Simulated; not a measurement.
# CIn (charge +1): search for lower mean-field states from a Python script

Wanted for CIn (charge +1): a search for lower mean-field states.

All numbers are computed with an electronic-structure code through its Python package. Level of theory: Hartree-Fock/def2-TZVP.

### 1 The system

Bond lengths: In1–C2 2.200 Å.

The script holds or builds the structure itself.

### 2 The script

The input, cin_states.py:

```python
"""Does a wider search find a lower mean-field state of CIn(+)?"""

import dft as az
from ase import Atoms
import numpy as np

atoms = Atoms(["In", "C"], positions=[
    [0.0, 0.0, 0.0],
    [0.0, 0.0, 2.2],
])
system = az.Crystal.molecule_from_ase(atoms)
symbols = [site.symbol for site in system.cartesian_sites]

start = np.array([site.position_ang for site in system.cartesian_sites])
for factor in [1.0, 1.5]:
    xyz = (start - start.mean(axis=0)) * factor
    scaled = az.Crystal.molecule()
    for symbol, place in zip(symbols, xyz):
        scaled = scaled.atom(symbol, place.tolist())
    setup = (
        scaled.calculation()
        .basis(gaussian="def2-TZVP")
        .functional("hf")
        .charge(1)
        .spin("collinear", total=2)
    )
    for search in ("off", "standard"):
        try:
            data = setup.scf(lower_state_search=search).run().report
        except az.DftError as error:
            print(f"x{factor} search {search}: {type(error).__name__}")
            continue
        state = data["mean_field"]["state"]
        print(f"all distances x{factor}, search {search:8s} E = {data['free_energy_ev']:.5f} eV  <S^2> = {abs(state['spin_squared']):.3f}  other states met: {len(data['mean_field']['others'])}")
```

### 3 The calls as engine input

The package turns the script's settings into the engine's input (first run):

```yaml
crystal:
  periodic: [false, false, false]
  atoms:
    - { symbol: In, position_ang: [0.0, 0.0, -1.1] }
    - { symbol: C, position_ang: [0.0, 0.0, 1.1] }
basis:
  gaussian:
    orbitals: def2-TZVP
hamiltonian:
  xc: hf
magnetization:
  spin_polarized: true
  initial_magnetization: 2.0
total_charge: 1.0
scf:
  lower_state_search: "off"
```

### 4 Launch

The run is started by

```console
> python cin_states.py
```

Output:

```text
all distances x1.0, search off      E = -6168.73562 eV  <S^2> = 2.513  other states met: 0
all distances x1.0, search standard E = -6168.73562 eV  <S^2> = 2.513  other states met: 6
all distances x1.5, search off      E = -6169.02527 eV  <S^2> = 2.021  other states met: 0
all distances x1.5, search standard E = -6169.24320 eV  <S^2> = 2.012  other states met: 4
```

It took 53 s on 1 thread of Intel Xeon at 2.50GHz (Skylake/Cascade Lake), shared host; peak memory 0.24 GiB.

### 5 Inputs of later runs

The engine's inputs for the other runs:

Run 2, against run 1:

```diff
@@ -16 +16 @@
-  lower_state_search: "off"
+  lower_state_search: standard
```

Run 3, against run 1:

```diff
@@ -4,2 +4,2 @@
-    - { symbol: In, position_ang: [0.0, 0.0, -1.1] }
-    - { symbol: C, position_ang: [0.0, 0.0, 1.1] }
+    - { symbol: In, position_ang: [0.0, 0.0, -1.6500000000000001] }
+    - { symbol: C, position_ang: [0.0, 0.0, 1.6500000000000001] }
```

Run 4, against run 1:

```diff
@@ -4,2 +4,2 @@
-    - { symbol: In, position_ang: [0.0, 0.0, -1.1] }
-    - { symbol: C, position_ang: [0.0, 0.0, 1.1] }
+    - { symbol: In, position_ang: [0.0, 0.0, -1.6500000000000001] }
+    - { symbol: C, position_ang: [0.0, 0.0, 1.6500000000000001] }
@@ -16 +16 @@
-  lower_state_search: "off"
+  lower_state_search: standard
```

### 6 The engine's runs

The 4 runs, in the order started:

| run | search | energy from run 4 (eV) | <S²> | SCF cycles | CPU time (s) |
| --- | --- | --- | --- | --- | --- |
| 1 | off | 0.5076 | 2.51 | 19 | 1.8 |
| 2 | standard | 0.5076 | 2.51 | 144 | 11 |
| 3 | off | 0.2179 | 2.02 | 21 | 1.6 |
| 4 | standard | 0.0000 | 2.01 | 107 | 9.6 |

### 7 Summary of results

```
                       quantity                              value
lower state found by the search  0.218 eV lower at distances × 1.5
                  runs compared                                  4
```

**Reading.** In CPU time, run 2 cost about 6.9 times as much as run 3. Notes:
- The count of other states can hold repeated and symmetry-equivalent ends of the search; scaling all distances is a test, and for more than two atoms no physical path.
- def2 sets replace the cores of elements past krypton by effective core potentials.
- The species is open-shell (spin multiplicity 3).
- The expectation value of S² is noticeably off S(S+1) in at least one run, so that state is spin-contaminated.
- The spin state was assumed, and another may lie lower.
